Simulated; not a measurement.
# B4O2− (quartet): energies up the ladder, part 2 of 2

Aim: energies up the ladder, for B4O2− (quartet), with the cost of each level. Charge -1. Spin multiplicity 4.

Gaussian bases. The steps go on from the part before.

### 7 Single point, B3LYP-D4/def2-TZVPPD

input.yaml

```yaml
crystal:
  periodic: [false, false, false]
  atoms:
    - { symbol: O, position_ang: [0.0, 0.0, -3.62164488] }
    - { symbol: B, position_ang: [0.0, 0.0, -2.3914462] }
    - { symbol: B, position_ang: [0.0, 0.0, -0.7992906] }
    - { symbol: B, position_ang: [0.0, 0.0, 0.79929066] }
    - { symbol: B, position_ang: [0.0, 0.0, 2.39144636] }
    - { symbol: O, position_ang: [0.0, 0.0, 3.62164466] }
magnetization:
  spin_polarized: true
  initial_magnetization: 3
total_charge: -1
basis:
  gaussian: { orbitals: def2-TZVPPD.json }
hamiltonian:
  xc: { name: B3LYP }
  dispersion: d4
```

Run with:

```console
$ dft run input.yaml --threads 4 --pin off --max-ram 10240MiB --backend cpu --events-out ev --progress --plain --runs-dir out
```

The log of the run:

```text
Warning: RAYON_NUM_THREADS=4 ignored (pool sized by the plan → 4); use --threads N
Engine: dft, x86_64-unknown-linux-gnu
Functional definition: B3LYP
  parameter a0 = 0.2
  parameter ax = 0.72
  parameter ac = 0.81
  exchange = (1 - a0 - ax)*slater_x + ax*b88_x + a0*exact_x
  correlation = (1 - ac)*vwn_rpa_c + ac*lyp_c
1028 factors; their error is unknown
mean field evaluation 1: about -6799.1163 eV, gradient 3.0e1 eV
mean field evaluation 2: about -6787.0996 eV, gradient 6.5e1 eV
mean field evaluation 4: about -6802.6051 eV, gradient 1.6e0 eV
mean field evaluation 8: about -6802.6229 eV, gradient 4.4e-2 eV
mean field evaluation 16: about -6802.6325 eV, gradient 6.0e-5 eV
mean field -6802.63245421 eV, -249.9921317023 hartree, gradient 6.5e-5 eV, S^2 3.757373; 1 other end points of the search recorded, 1 dependent functions left out
reference -6802.63272567 eV, -249.9921416784 hartree; 20, 17 occupied and 207, 210 virtual orbitals, 1028 factors
Total energy: -6802.87483046 eV, -250.0010388653 hartree
```

Run time: 2.5 s. Hardware: 4 threads of AMD EPYC 9R45 (Zen 5), shared host; peak memory 0.61 GiB.

### 8 Single point, wB97M-V/def2-TZVPPD

Edit input.yaml of step 7 so:

```diff
@@ -16,3 +16,2 @@
 hamiltonian:
-  xc: { name: B3LYP }
-  dispersion: d4
+  xc: { name: wB97M-V }
```

Run with:

```console
$ dft run input.yaml --threads 4 --pin off --max-ram 10240MiB --backend cpu --events-out ev --progress --plain --runs-dir out
```

The log of the run, shortened:

```text
Warning: RAYON_NUM_THREADS=4 ignored (pool sized by the plan → 4); use --threads N
[...]
Functional definition: wB97M-V
[...]
  gx(w, u) = 1 - cx + cx01*u + cx10*w
  gss(w, u) = css00 + css04*u^4 + css10*w + css20*w^2 + css43*w^4*u^3
  gos(w, u) = cos00 + cos10*w + (cos20 + cos21*u)*w^2 + (cos60 + cos61*u)*w^6
[...]
      + integral(e_c_pw_mod_opposite_spin*gos(b97_w_opposite, b97_u_opposite)) + vv10(b, c)
1028 factors; their error is unknown
341 factors; integrals over basis functions are off by at most 3.2e-5 eV
[...]
mean field -6800.09583595 eV, -249.8989127008 hartree, gradient 2.5e-5 eV, S^2 3.756242; 0 other end points of the search recorded, 1 dependent functions left out
reference -6800.09589604 eV, -249.8989149089 hartree; 20, 17 occupied and 207, 210 virtual orbitals, 1028 factors
Total energy: -6800.09589604 eV, -249.8989149089 hartree
```

Wall time 4.7 s (4 threads of AMD EPYC 9R45 (Zen 5), shared host); peak memory 0.88 GiB.

### 9 Single point, B2PLYP/def2-TZVPPD

Edit input.yaml of step 8 so:

```diff
@@ -16,2 +16,2 @@
 hamiltonian:
-  xc: { name: wB97M-V }
+  xc: { name: B2PLYP }
```

Run with:

```console
$ dft run input.yaml --threads 4 --pin off --max-ram 10240MiB --backend cpu --events-out ev --progress --plain --runs-dir out
```

The log of the run, shortened:

```text
Warning: RAYON_NUM_THREADS=4 ignored (pool sized by the plan → 4); use --threads N
[...]
Functional definition: B2PLYP
[...]
1412 factors; integrals over basis functions are off by at most 1.3e-3 eV
[...]
mean field -6789.82206967 eV, -249.5213587537 hartree, gradient 3.4e-6 eV, S^2 3.764436; 0 other end points of the search recorded, 1 dependent functions left out
6 core orbitals not correlated: weight in the atoms' cores, before any rotation towards them, 1.000 or more for the frozen orbitals, at most 0.000 for the correlated occupied ones
reference -6789.82224273 eV, -249.5213651135 hartree; 14, 11 occupied and 207, 210 virtual orbitals, 1412 factors
second order -26.46941036 eV of doubles, -0.00000000 eV of singles
Total energy: -6796.96898353 eV, -249.7840029936 hartree
```

Wall time 2.7 s (4 threads of AMD EPYC 9R45 (Zen 5), shared host); peak memory 0.61 GiB.

### 10 Single point, LDA/def2-TZVPPD

Edit input.yaml of step 9 so:

```diff
@@ -16,2 +16,2 @@
 hamiltonian:
-  xc: { name: B2PLYP }
+  xc: lda
```

Run with:

```console
$ dft run input.yaml --threads 4 --pin off --max-ram 10240MiB --backend cpu --events-out ev --progress --plain --runs-dir out
```

The log of the run:

```text
Warning: RAYON_NUM_THREADS=4 ignored (pool sized by the plan → 4); use --threads N
Engine: dft, x86_64-unknown-linux-gnu
Functional definition: SPW92
  exchange = slater_x
  correlation = pw_c
1028 factors; their error is unknown
mean field evaluation 1: about -6739.1299 eV, gradient 2.9e1 eV
mean field evaluation 2: about -6725.9721 eV, gradient 6.3e1 eV
mean field evaluation 4: about -6742.9469 eV, gradient 4.2e0 eV
mean field evaluation 8: about -6743.0794 eV, gradient 1.1e-1 eV
mean field evaluation 16: about -6743.0699 eV, gradient 4.9e-3 eV
mean field evaluation 32: about -6740.9465 eV, gradient 6.3e0 eV
mean field -6743.06987082 eV, -247.8032471356 hartree, gradient 7.6e-5 eV, S^2 3.753380; 2 other end points of the search recorded, 1 dependent functions left out
reference -6743.06991961 eV, -247.8032489289 hartree; 20, 17 occupied and 207, 210 virtual orbitals, 1028 factors
Total energy: -6743.06991961 eV, -247.8032489289 hartree
```

Wall time 1.3 s (4 threads of AMD EPYC 9R45 (Zen 5), shared host); peak memory 0.51 GiB.

### 11 Single point, PBE0-D4/def2-SVPD

Edit input.yaml of step 10 so:

```diff
@@ -14,4 +14,5 @@
 basis:
-  gaussian: { orbitals: def2-TZVPPD.json }
+  gaussian: { orbitals: def2-SVPD }
 hamiltonian:
-  xc: lda
+  xc: pbe0
+  dispersion: d4
```

Run with:

```console
$ dft run input.yaml --threads 4 --pin off --max-ram 10240MiB --backend cpu --events-out ev --progress --plain --runs-dir out
```

The log of the run:

```text
Warning: RAYON_NUM_THREADS=4 ignored (pool sized by the plan → 4); use --threads N
Engine: dft, x86_64-unknown-linux-gnu
Functional definition: PBE0
  parameter a = 0.25
  parameter kappa = 0.804
  parameter beta = 0.06672455060314922
  exchange = (1 - a)*pbe_x(kappa = kappa, mu = beta*pi^2/3) + a*exact_x
  correlation = pbe_c(beta = beta)
1006 factors; their error is unknown
mean field evaluation 1: about -6783.7193 eV, gradient 2.7e1 eV
mean field evaluation 2: about -6771.3935 eV, gradient 6.3e1 eV
mean field evaluation 4: about -6786.6361 eV, gradient 1.2e0 eV
mean field evaluation 8: about -6786.6478 eV, gradient 3.9e-2 eV
mean field evaluation 16: about -6786.6562 eV, gradient 3.1e-5 eV
mean field -6786.65624325 eV, -249.4050167785 hartree, gradient 3.0e-5 eV, S^2 3.759472; 1 other end points of the search recorded, 0 dependent functions left out
reference -6786.65628299 eV, -249.4050182392 hartree; 20, 17 occupied and 106, 109 virtual orbitals, 1006 factors
Total energy: -6786.78217637 eV, -249.4096447353 hartree
```

It took 1.1 s on 4 threads of AMD EPYC 9R45 (Zen 5), shared host; peak memory 0.3 GiB.

### 12 Single point, PBE-D4/def2-SVPD

Edit input.yaml of step 11 so:

```diff
@@ -16,3 +16,3 @@
 hamiltonian:
-  xc: pbe0
+  xc: pbe
   dispersion: d4
```

Run with:

```console
$ dft run input.yaml --threads 4 --pin off --max-ram 10240MiB --backend cpu --events-out ev --progress --plain --runs-dir out
```

The log of the run:

```text
Warning: RAYON_NUM_THREADS=4 ignored (pool sized by the plan → 4); use --threads N
Engine: dft, x86_64-unknown-linux-gnu
Functional definition: PBE
  parameter kappa = 0.804
  parameter beta = 0.06672455060314922
  exchange = pbe_x(kappa = kappa, mu = beta*pi^2/3)
  correlation = pbe_c(beta = beta)
1006 factors; their error is unknown
mean field evaluation 1: about -6782.8945 eV, gradient 2.9e1 eV
mean field evaluation 2: about -6759.5539 eV, gradient 8.2e1 eV
mean field evaluation 4: about -6786.5414 eV, gradient 2.5e0 eV
mean field evaluation 8: about -6786.5859 eV, gradient 2.7e-2 eV
mean field evaluation 16: about -6786.5528 eV, gradient 1.4e-4 eV
mean field -6786.55277805 eV, -249.4012145026 hartree, gradient 7.7e-6 eV, S^2 3.756552; 1 other end points of the search recorded, 0 dependent functions left out
reference -6786.55283022 eV, -249.4012164198 hartree; 20, 17 occupied and 106, 109 virtual orbitals, 1006 factors
Total energy: -6786.70140248 eV, -249.4066763499 hartree
```

Run time: 0.98 s. Hardware: 4 threads of AMD EPYC 9R45 (Zen 5), shared host; peak memory 0.27 GiB.

### 13 Single point, CCSD(T)/def2-TZVPPD

Edit input.yaml of step 12 so:

```diff
@@ -14,5 +14,6 @@
 basis:
-  gaussian: { orbitals: def2-SVPD }
-hamiltonian:
-  xc: pbe
-  dispersion: d4
+  gaussian: { orbitals: def2-TZVPPD.json }
+correlation:
+  method: ccsd_t
+scf:
+  omitted_lower_state_checks: [cluster_reference]
```

Run with:

```console
$ dft run input.yaml --threads 4 --pin off --max-ram 10240MiB --backend cpu --events-out ev --progress --plain --runs-dir out
```

The log of the run, shortened:

```text
Warning: RAYON_NUM_THREADS=4 ignored (pool sized by the plan → 4); use --threads N
[...]
Functional definition: HF
[...]
1412 factors; integrals over basis functions are off by at most 1.3e-3 eV
[...]
mean field -6764.65666804 eV, -248.5965473016 hartree, gradient 2.9e-6 eV, S^2 3.780715; 4 other end points of the search recorded, 1 dependent functions left out
6 core orbitals not correlated: weight in the atoms' cores, before any rotation towards them, 1.000 or more for the frozen orbitals, at most 0.000 for the correlated occupied ones
reference -6764.65666804 eV, -248.5965473016 hartree; 14, 11 occupied and 207, 210 virtual orbitals, 1412 factors
second order -21.26408279 eV of doubles, -0.00000000 eV of singles
cycle   1  -20.94999774 eV  change    3.1e-1 eV  update   1.5e-1
[...]
cycle  12  -21.78239232 eV  change   -1.9e-5 eV  update   1.5e-5
perturbative correction -1.08734610 eV, -0.0399592322 hartree
Total energy: -6787.52640647 eV, -249.4369946870 hartree
Checks for a lower state left out: cluster_reference
```

Wall time 33 s (4 threads of AMD EPYC 9R45 (Zen 5), shared host); peak memory 4.5 GiB.

### 14 Single point, MP2/def2-QZVPPD

Edit input.yaml of step 13 so:

```diff
@@ -14,5 +14,5 @@
 basis:
-  gaussian: { orbitals: def2-TZVPPD.json }
+  gaussian: { orbitals: def2-QZVPPD.json }
 correlation:
-  method: ccsd_t
+  method: mp2
 scf:
```

Run with:

```console
$ dft run input.yaml --threads 4 --pin off --max-ram 10240MiB --backend cpu --events-out ev --progress --plain --runs-dir out
```

The log of the run, shortened:

```text
Warning: RAYON_NUM_THREADS=4 ignored (pool sized by the plan → 4); use --threads N
[...]
Functional definition: HF
[...]
2310 factors; integrals over basis functions are off by at most 1.3e-3 eV
[...]
mean field -6764.94237802 eV, -248.6070469497 hartree, gradient 3.8e-6 eV, S^2 3.780956; 3 other end points of the search recorded, 0 dependent functions left out
6 core orbitals not correlated: weight in the atoms' cores, before any rotation towards them, 1.000 or more for the frozen orbitals, at most 0.000 for the correlated occupied ones
reference -6764.94237802 eV, -248.6070469497 hartree; 14, 11 occupied and 364, 367 virtual orbitals, 2310 factors
second order -22.79685120 eV of doubles, -0.00000000 eV of singles
Total energy: -6787.73922922 eV, -249.4448157790 hartree
Checks for a lower state left out: cluster_reference
```

Run time: 12 s. Hardware: 4 threads of AMD EPYC 9R45 (Zen 5), shared host; peak memory 1.8 GiB.

### 15 Extrapolation to the basis-set limit

CCSD(T)/CBS estimate, frozen core: MP2 correlation extrapolated, CCSD(T) less MP2 from the smaller set, from def2-TZVPPD and def2-QZVPPD: mean field -6764.9817 eV, total -6790.5196 eV. The exponents are 7.88 (mean field) and 2.97 (correlation).

### 16 Geometries side by side

```csv
level,O1–B2 (Å),B2–B3 (Å),B3–B4 (Å),rotational constants (MHz),highest frequency (cm⁻¹),CPU time
PBE0-D4/def2-TZVPPD,1.2302,1.5922,1.5986,903.14,1907,50 s
```

Constants are for the commonest isotopes at the equilibrium geometry; times are CPU times of the relaxations.

### 17 Total energies

```csv
level,energy (eV),CPU time
PBE-D4/def2-TZVPPD,-6793.9764,6.5 s
r2SCAN-D4/def2-TZVPPD,-6798.6107,10 s
B3LYP-D4/def2-TZVPPD,-6802.8748,9.3 s
wB97M-V/def2-TZVPPD,-6800.0959,18 s
B2PLYP/def2-TZVPPD,-6796.9690,10 s
LDA/def2-TZVPPD,-6743.0699,4.3 s
PBE0-D4/def2-SVPD,-6786.7822,3.9 s
PBE-D4/def2-SVPD,-6786.7014,3.5 s
CCSD(T)/def2-TZVPPD,-6787.5264,1.9 min
MP2/def2-QZVPPD,-6787.7392,47 s
CCSD(T)/CBS,-6790.5196,-
```

### 18 Results

This closing draws on all 2 parts.

| quantity | value |
| --- | --- |
| O1–B2 at PBE0-D4/def2-TZVPPD | 1.230 Å |
| B2–B3 at PBE0-D4/def2-TZVPPD | 1.592 Å |
| B3–B4 at PBE0-D4/def2-TZVPPD | 1.599 Å |
| frequencies at PBE0-D4/def2-TZVPPD | 12 to 1907 cm⁻¹ |
| energy at CCSD(T)/CBS | -6790.520 eV |

What this shows: No mode is imaginary, so the geometry is a minimum. These totals serve in differences with atoms or fragments at the same level; alone they don't rank the methods.
